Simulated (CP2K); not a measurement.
**A workflow on SiN3H6Cl (SMILES N[Si](N)(N)Cl)**

Aim: a structure relaxation (GFN1-xTB), then vibrational wavenumbers of SiN3H6Cl. 

Program for the calculation: CP2K 2026.2.

1 further run of the same task is left out (set aside as unsound or not needed).

### 1 The structure to begin with

SiN3H6Cl: 11 atoms, total charge 0, spin state singlet. As SMILES, `N[Si](N)(N)Cl`. Geometry: relaxed at GFN2-xTB. This is one conformer, not always the lowest. The run starts from this shape.

Bond lengths: N1–Si2 1.726 Å, Si2–N3 1.726 Å, Si2–N4 1.726 Å, Si2–Cl5 2.013 Å, N1–H6 1.007 Å, N1–H7 1.005 Å, N3–H8 1.006 Å, N3–H9 1.006 Å, N4–H10 1.006 Å, N4–H11 1.007 Å. Some angles: N1–Si2–N3 112.5°, N1–Si2–N4 112.3°, N1–Si2–Cl5 106.3°, N3–Si2–N4 112.4°, N3–Si2–Cl5 106.4°, N4–Si2–Cl5 106.5°, Si2–N1–H6 119.0°, Si2–N1–H7 119.6°, Si2–N3–H8 118.8°, Si2–N3–H9 119.3°.

### 2 A structure relaxation at GFN1-xTB (run 1)

Input file mol.inp:

```
&FORCE_EVAL
   METHOD Quickstep
   &DFT
      CHARGE 0
      MULTIPLICITY 1
      &QS
         METHOD XTB
         EPS_DEFAULT 1.0E-10
         &XTB
            GFN_TYPE 1
            CHECK_ATOMIC_CHARGES F
         &END
      &END
      &POISSON
         PERIODIC NONE
         POISSON_SOLVER ANALYTIC
      &END
      &SCF
         SCF_GUESS ATOMIC
         EPS_SCF 1.0E-07
         MAX_SCF 100
         ADDED_MOS 8
         &DIAGONALIZATION
            ALGORITHM STANDARD
         &END
         &MIXING
            METHOD BROYDEN_MIXING
            ALPHA 0.4
            NBUFFER 8
         &END
         &SMEAR ON
            METHOD FERMI_DIRAC
            ELECTRONIC_TEMPERATURE [K] 300
         &END
      &END
      &PRINT
         &MOMENTS
            PERIODIC F
            REFERENCE COM
            MAX_MOMENT 1
         &END
         &MULLIKEN OFF
         &END
         &HIRSHFELD OFF
         &END
      &END
   &END
   &SUBSYS
      &CELL
         ABC [angstrom] 19.8 19.6 20
         PERIODIC NONE
      &END
      &COORD
         N     -1.042180     1.262300    -0.280890
         Si     0.284060     0.215090     0.069330
         N      0.026050    -0.722720     1.495480
         N      0.724550    -0.758640    -1.285770
         Cl     1.859310     1.408290     0.450300
         H     -1.215290     2.048350     0.323480
         H     -1.911390     0.872450    -0.601580
         H      0.816430    -1.163670     1.935630
         H     -0.779740    -1.321980     1.551930
         H      0.138190    -1.530450    -1.553270
         H      1.100020    -0.309020    -2.104640
      &END
      &TOPOLOGY
         &CENTER_COORDINATES
         &END
      &END
   &END
&END

&MOTION
   &GEO_OPT
      OPTIMIZER BFGS
      MAX_ITER 100
      MAX_FORCE 1.0E-04
      RMS_FORCE 6.7E-05
   &END
   &PRINT
      &TRAJECTORY
         &EACH
            GEO_OPT 1
         &END
      &END
      &FORCES ON
         &EACH
            GEO_OPT 1
         &END
      &END
      &RESTART OFF
      &END
      &RESTART_HISTORY OFF
      &END
   &END
&END

&GLOBAL
   PROJECT mol
   RUN_TYPE GEO_OPT
   PRINT_LEVEL LOW
&END
```

Run with:

```sh
$ OMP_NUM_THREADS=1 cp2k.psmp -i mol.inp -o mol.out
```

Log:

```text
CP2K| version string:                                       CP2K version 2026.2
 CP2K| Input file name                                                   mol.inp

 GLOBAL| Basis set file name                                           BASIS_SET
 GLOBAL| Potential file name                                           POTENTIAL
 GLOBAL| Coordinate file name                                      __STD_INPUT__
 GLOBAL| Method name                                                        CP2K
 GLOBAL| Project name                                                        mol
 GLOBAL| Run type                                                        GEO_OPT
 GLOBAL| FFT library                                                       FFTW3
 GLOBAL| Diagonalization library                                       ScaLAPACK
 GLOBAL| Global print level                                                  LOW
 GLOBAL| Total number of message passing processes                             1
 GLOBAL| Number of threads for this process                                    1
 GLOBAL| CPU model name                                                  UNKNOWN

 GENERATE|  Preliminary Number of Bonds generated:                             0
 GENERATE|  Achieved consistency in connectivity generation.

 TOTAL NUMBERS AND MAXIMUM NUMBERS

  Total number of            - Atomic kinds:                                   4
                             - Atoms:                                         11
                             - Shell sets:                                    24
                             - Shells:                                        24
                             - Primitive Cartesian functions:                168
                             - Cartesian basis functions:                     44
                             - Spherical basis functions:                     42

  Maximum angular momentum of the orbital basis functions:                     2

 SCF PARAMETERS         Density guess:                                    ATOMIC
                        --------------------------------------------------------
                        max_scf:                                             100
                        max_scf_history:                                       0
                        max_diis:                                              4
                        --------------------------------------------------------
                        eps_scf:                                        1.00E-07
                        eps_scf_history:                                0.00E+00
                        eps_diis:                                       1.00E-01
                        eps_eigval:                                     1.00E-05
                        --------------------------------------------------------
                        level_shift [a.u.]:                             0.000000
                        added MOs                                         8    0
                        --------------------------------------------------------
                        Mixing method:                            BROYDEN_MIXING
                                                charge density mixing in g-space
                        --------------------------------------------------------
                        Smear method:                                FERMI_DIRAC
                        Electronic temperature [K]:                        300.0
                        Electronic temperature [a.u.]:                  9.50E-04
                        Accuracy threshold:                             1.00E-10
                        --------------------------------------------------------
                        No outer SCF

 BFGS| Use rational function optimization for step estimation:                NO
 BFGS| Use model Hessian for initial guess:                                  YES
 BFGS| Restart Hessian:                                                       NO
 BFGS| Trust radius:                                                       0.472

 *******************************************************************************
 ***                     STARTING GEOMETRY OPTIMIZATION                      ***
 ***                                   BFGS                                  ***
 *******************************************************************************

 Extrapolation method: initial_guess

 Number of electrons:                                                         32
 Number of occupied orbitals:                                                 16
 Number of molecular orbitals:                                                24

 Number of orbital functions:                                                 42
 Number of independent orbital functions:                                     42

 SCF WAVEFUNCTION OPTIMIZATION

  Step     Update method      Time    Convergence         Total energy    Change
  ------------------------------------------------------------------------------
     1 NoMix/Diag. 0.40E+00    0.0     0.59977347       -19.0167658716 -1.90E+01
     2 Mixing/Diag.0.40E+00    0.0     0.45116347       -18.6790672788  3.38E-01
[... 47 lines left out ...]
  Repulsive potential energy:                                   0.17554156152976
[... 14 lines left out ...]
 TB_DIPOLE| Derivative [a.u.]       0.00000000       0.00000000       0.00000000
[... 79 lines left out ...]
  Total energy (extrapolated to T->0):                        -19.12987374228372
[... 31 lines left out ...]
 OPT| Maximum gradient is converged                                           NO
[... 59 lines left out ...]
  Total energy:                                               -19.13159502130905
[... 31 lines left out ...]
 OPT| Convergence limit for maximum gradient                        0.0001000000
[... 63 lines left out ...]
  Fermi energy:                                                -0.14218498452788
[... 30 lines left out ...]
 OPT| RMS step size is converged                                              NO
[... 59 lines left out ...]
  Electronic entropic energy:                                  -0.00000000000000
[... 30 lines left out ...]
 OPT| Convergence limit for RMS step size                           0.0015000000
[... 57 lines left out ...]
  Dispersion energy:                                           -0.00425782856117
[... 29 lines left out ...]
 OPT| Maximum step size is converged                                          NO
[... 67 lines left out ...]
  DFTB3 3rd order energy:                                       0.00420098571876
[... 29 lines left out ...]
 OPT| Convergence limit for maximum step size                       0.0030000000
[... 63 lines left out ...]
  Electronic energy:                                            0.05536521282414
[... 20 lines left out ...]
 OPT| Total energy [hartree]                                      -19.1330853354
[... 72 lines left out ...]
  Repulsive potential energy:                                   0.17731553731046
[... 14 lines left out ...]
 TB_DIPOLE| Derivative [a.u.]       0.00000000       0.00000000       0.00000000
[... 76 lines left out ...]
  Core Hamiltonian energy:                                    -19.36442784579949
[... 14 lines left out ...]
 TB_DIPOLE| Moment [Debye]         -1.43468305      -1.08941426      -0.33400305
[... 78 lines left out ...]
  *** SCF run converged in    26 steps ***
[... 15 lines left out ...]
 TB_DIPOLE| Moment [a.u.]          -0.58031634      -0.44127483      -0.13579560
[... 50 lines left out ...]
  Step     Update method      Time    Convergence         Total energy    Change
[... 45 lines left out ...]
 TB_DIPOLE| Ref. Point [Bohr]      19.90377862      18.89788278      19.33490665
[... 32 lines left out ...]
 OPT| RMS gradient is converged                                               NO
[... 83 lines left out ...]
 TB_DIPOLE| Dipole type                                             non-periodic
[... 32 lines left out ...]
 OPT| Convergence limit for RMS gradient                            0.0000670000
[... 65 lines left out ...]
  Total energy (extrapolated to T->0):                        -19.13385163189088
[... 31 lines left out ...]
 OPT| Maximum gradient is converged                                           NO
[... 67 lines left out ...]
  Total energy:                                               -19.13385905123435
[... 31 lines left out ...]
 OPT| Convergence limit for maximum gradient                        0.0001000000
[... 58 lines left out ...]
  Fermi energy:                                                -0.14134166873691
[... 30 lines left out ...]
 OPT| RMS step size is converged                                              NO
[... 102 lines left out ...]
  Electronic entropic energy:                                  -0.00000000000000
[... 30 lines left out ...]
 OPT| Convergence limit for RMS step size                           0.0015000000
[... 58 lines left out ...]
  Dispersion energy:                                           -0.00426296008598
[... 29 lines left out ...]
 OPT| Maximum step size is converged                                          NO
[... 61 lines left out ...]
  DFTB3 3rd order energy:                                       0.00417489397856
[... 29 lines left out ...]
 OPT| Convergence limit for maximum step size                       0.0030000000
[... 57 lines left out ...]
  Electronic energy:                                            0.05477792679067
[... 20 lines left out ...]
 OPT| Total energy [hartree]                                      -19.1338770522
[... 6 lines left out ...]
 OPT| Used time [s]                                                        0.056
 OPT|
 OPT| Maximum step size                                             0.0023696984
 OPT| Convergence limit for maximum step size                       0.0030000000
 OPT| Maximum step size is converged                                         YES
 OPT|
 OPT| RMS step size                                                 0.0009631643
 OPT| Convergence limit for RMS step size                           0.0015000000
 OPT| RMS step size is converged                                             YES
 OPT|
 OPT| Maximum gradient                                              0.0000814037
 OPT| Convergence limit for maximum gradient                        0.0001000000
 OPT| Maximum gradient is converged                                          YES
 OPT|
 OPT| RMS gradient                                                  0.0000414430
 OPT| Convergence limit for RMS gradient                            0.0000670000
 OPT| RMS gradient is converged                                              YES
 OPT| **************************************************************************
 OPT| Estimated peak process memory after this step [MiB]                    153

 *******************************************************************************
 ***                    GEOMETRY OPTIMIZATION COMPLETED                      ***
 *******************************************************************************

 write_final_structure: Optimization converged, writing XYZ file gladly:
  mol-FINAL-1_19.xyz

 write_final_structure: Optimization converged, writing CIF file gladly:
  mol-FINAL-1_19.cif

 write_final_structure: Done!

                    Reevaluating energy at the minimum

 Extrapolation method: ASPC

 Number of electrons:                                                         32
 Number of occupied orbitals:                                                 16
 Number of molecular orbitals:                                                24

 Number of orbital functions:                                                 42
 Number of independent orbital functions:                                     42

 SCF WAVEFUNCTION OPTIMIZATION

  Step     Update method      Time    Convergence         Total energy    Change
  ------------------------------------------------------------------------------
     1 NoMix/Diag. 0.40E+00    0.0     0.00060797       -19.1338763583 -1.91E+01
     2 Mixing/Diag.0.40E+00    0.0     0.27308953       -19.1422323913 -8.36E-03
     3 Broy./Diag. 0.40E+00    0.0     0.26832690       -19.1477600797 -5.53E-03
     4 Broy./Diag. 0.40E+00    0.0     0.00376896       -19.1383894648  9.37E-03
     5 Broy./Diag. 0.40E+00    0.0     0.00230802       -19.1360053723  2.38E-03
     6 Broy./Diag. 0.40E+00    0.0     0.00590362       -19.1355657547  4.40E-04
     7 Broy./Diag. 0.40E+00    0.0     0.00083556       -19.1345959242  9.70E-04
     8 Broy./Diag. 0.40E+00    0.0     0.00091553       -19.1341326637  4.63E-04
     9 Broy./Diag. 0.40E+00    0.0     0.00005260       -19.1338950739  2.38E-04
    10 Broy./Diag. 0.40E+00    0.0     0.00029960       -19.1338481728  4.69E-05
    11 Broy./Diag. 0.40E+00    0.0     0.00001639       -19.1338730616 -2.49E-05
    12 Broy./Diag. 0.40E+00    0.0     0.00007585       -19.1338702797  2.78E-06
    13 Broy./Diag. 0.40E+00    0.0     0.00000297       -19.1338755426 -5.26E-06
    14 Broy./Diag. 0.40E+00    0.0     0.00000695       -19.1338758488 -3.06E-07
    15 Broy./Diag. 0.40E+00    0.0     0.00000073       -19.1338757830  6.58E-08
    16 Broy./Diag. 0.40E+00    0.0     0.00000453       -19.1338761731 -3.90E-07
    17 Broy./Diag. 0.40E+00    0.0     0.00000021       -19.1338771451 -9.72E-07
    18 Broy./Diag. 0.40E+00    0.0     0.00000072       -19.1338772602 -1.15E-07
    19 Broy./Diag. 0.40E+00    0.0     0.00000013       -19.1338772335  2.68E-08
    20 Broy./Diag. 0.40E+00    0.0     0.00000031       -19.1338771160  1.17E-07
    21 Broy./Diag. 0.40E+00    0.0     0.00000011       -19.1338770218  9.42E-08
    22 Broy./Diag. 0.40E+00    0.0     0.00000012       -19.1338770068  1.50E-08
    23 Broy./Diag. 0.40E+00    0.0     0.00000005       -19.1338770123 -5.48E-09

  *** SCF run converged in    23 steps ***

  Core Hamiltonian energy:                                    -19.36362597382447
  Repulsive potential energy:                                   0.17505973804216
  Electronic energy:                                            0.05477804960981
  DFTB3 3rd order energy:                                       0.00417469727951
  Dispersion energy:                                           -0.00426352339876
  Correction for halogen bonding:                               0.00000000000000
  Electronic entropic energy:                                  -0.00000000000000
  Fermi energy:                                                -0.14156561166752

  Total energy:                                               -19.13387701229174
  Total energy (extrapolated to T->0):                        -19.13387701229174

 TB_DIPOLE| Dipole type                                             non-periodic
 TB_DIPOLE| Ref. Point [Bohr]      19.91644159      18.90692321      19.33864902
 TB_DIPOLE| Moment [a.u.]          -0.60201318      -0.45929115      -0.14441901
 TB_DIPOLE| Moment [Debye]         -1.53016472      -1.16740155      -0.36707648
 TB_DIPOLE| Derivative [a.u.]       0.00000000       0.00000000       0.00000000

 ENERGY| Total FORCE_EVAL ( QS ) energy [hartree]            -19.133877012291741

 MEMORY| Estimated peak process memory [MiB]                                 153

 -------------------------------------------------------------------------------
 -                                                                             -
 -                                T I M I N G                                  -
 -                                                                             -
 -------------------------------------------------------------------------------
 SUBROUTINE                       CALLS  ASD         SELF TIME        TOTAL TIME
                                MAXIMUM       AVERAGE  MAXIMUM  AVERAGE  MAXIMUM
 CP2K                                 1  1.0    0.007    0.007    1.769    1.769
 cp_geo_opt                           1  2.0    0.000    0.000    1.648    1.648
 geoopt_bfgs                          1  3.0    0.005    0.005    1.648    1.648
 cp_eval_at                          21  4.0    0.004    0.004    1.629    1.629
 qs_forces                           20  5.0    0.002    0.002    1.565    1.565
 qs_energies                         21  6.0    0.001    0.001    1.550    1.550
 scf_env_do_scf                      21  7.0    0.001    0.001    1.362    1.362
 scf_env_do_scf_inner_loop          618  8.0    0.043    0.043    1.360    1.360
 qs_scf_new_mos                     618  9.0    0.008    0.008    1.019    1.019
 cp_dbcsr_plus_fm_fm_t              659 10.9    0.009    0.009    0.583    0.583
 calculate_dm_sparse                639 10.0    0.005    0.005    0.572    0.572
 dbcsr_multiply_generic             749 12.0    0.029    0.029    0.469    0.469
 eigensolver                        619 10.0    0.043    0.043    0.291    0.291
 make_m2s                          1498 13.0    0.015    0.015    0.230    0.230
 cp_fm_syevd                        659 10.8    0.218    0.218    0.219    0.219
 -------------------------------------------------------------------------------

 -------------------------------------------------------------------------------
```

Run time: 2.2 s. Hardware: 1 thread of Arm Neoverse N1, shared host; peak memory 0.15 GiB.

Steps, from the record of the run:

```tsv
step	energy from the first frame kept (eV)	largest force (eV/Å)
1	0.0000	0.3132
2	-0.0468	0.3458
3	-0.0669	0.3087
4	-0.0767	0.1257
5	-0.0797	0.1337
6	-0.0838	0.1299
7	-0.0874	0.1220
8	-0.0932	0.1196
9	-0.0999	0.1920
10	-0.1042	0.2420
11	-0.1044	0.2763
12	-0.1072	0.0926
13	-0.1082	0.0677
14	-0.1084	0.0227
15	-0.1086	0.0420
16	-0.1088	0.0366
17	-0.1089	0.0189
18	-0.1089	0.0073
19	-0.1089	0.0058
20	-0.1089	0.0058
```

After the run. Bond lengths: N1–Si2 1.723 Å, Si2–N3 1.723 Å, Si2–N4 1.723 Å, Si2–Cl5 2.034 Å, N1–H6 1.006 Å, N1–H7 1.005 Å, N3–H8 1.005 Å, N3–H9 1.005 Å, N4–H10 1.005 Å, N4–H11 1.006 Å. Some angles: N1–Si2–N3 110.0°, N1–Si2–N4 109.4°, N1–Si2–Cl5 109.1°, N3–Si2–N4 109.6°, N3–Si2–Cl5 109.1°, N4–Si2–Cl5 109.6°, Si2–N1–H6 125.7°, Si2–N1–H7 124.7°, Si2–N3–H8 125.8°, Si2–N3–H9 124.7°.

(Continued in part 2 of 2.)
